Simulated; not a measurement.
# GaPO4 (gallium phosphate): the cost of one run

Program: an electronic-structure code. Level of theory: DFT PBEsol, scalar-relativistic, plane waves, PAW. These are calculated values, not measurements.

## Step 1: Starting point

It takes space group Cmcm (No. 63, orthorhombic). The conventional cell has a = 5.250 Å, b = 7.550 Å, c = 6.050 Å, α = 90.00°, β = 90.00°, γ = 90.00°. Ga (site symmetry 2/m) is surrounded by 6 O at 1.81 to 1.98 Å. P (site symmetry m2m) is surrounded by 4 O at 1.64 to 1.66 Å. O (site symmetry m) has 1 P at 1.66 Å and 1 Ga at 1.81 Å as nearest neighbours. O (site symmetry m) has 1 P at 1.64 Å and 2 Ga at 1.98 Å as nearest neighbours.

Coordinates:

```
Ga P O
1.0
     2.62500    3.77500    0.00000
    -2.62500    3.77500    0.00000
     0.00000    0.00000    6.05000
Ga P O
2 2 8
Direct
  0.00000 0.00000 0.00000
  0.00000 0.00000 0.50000
  0.35750 0.35750 0.25000
  0.64250 0.64250 0.75000
  0.23950 0.23950 0.01880
  0.76050 0.76050 0.51880
  0.23950 0.23950 0.48120
  0.76050 0.76050 0.98120
  0.73840 0.22280 0.25000
  0.26160 0.77720 0.75000
  0.22280 0.73840 0.25000
  0.77720 0.26160 0.75000
```

## Step 2: Relaxing cell and atoms: GaPO4 (gallium phosphate), no spin

input.yaml reads:

```yaml
crystal:
  lattice:
    - [2.625, 3.775, 0.0]
    - [-2.625, 3.775, 0.0]
    - [0.0, 0.0, 6.05]
  atoms:
    - { symbol: Ga, position: [0.0, 0.0, 0.0] }
    - { symbol: Ga, position: [0.0, 0.0, 0.5] }
    - { symbol: P, position: [0.3575, 0.3575, 0.25] }
    - { symbol: P, position: [0.6425, 0.6425, 0.75] }
    - { symbol: O, position: [0.2395, 0.2395, 0.0188] }
    - { symbol: O, position: [0.7605, 0.7605, 0.5188] }
    - { symbol: O, position: [0.2395, 0.2395, 0.4812] }
    - { symbol: O, position: [0.7605, 0.7605, 0.9812] }
    - { symbol: O, position: [0.7384, 0.2228, 0.25] }
    - { symbol: O, position: [0.2616, 0.7772, 0.75] }
    - { symbol: O, position: [0.2228, 0.7384, 0.25] }
    - { symbol: O, position: [0.7772, 0.2616, 0.75] }
scf:
  occupations: { method: fixed }
output:
  forces: true
  stress: true
  eigenvalues: true
  write_density: true
  write_potential: true
  elf: true
  volumetric_format: npy
hamiltonian:
  xc: pbesol
kpoints:
  mp_grid: { grid: [5, 5, 4] }
basis:
  ecutwfc: 600
relax:
  f_tol: 0.004
  max_steps: 80
  cell: { stress_tol: 0.05 }
```

Command:

```bash
$ dft run input.yaml --threads 8 --pin off --max-ram 16384MiB --backend cpu --events-out ev --progress --plain --runs-dir out
```

**Question.** How long does this run take on 8 threads of Arm Neoverse V2, shared host, and how much memory does it need?

About 28 s, with a peak of 0.97 GiB.
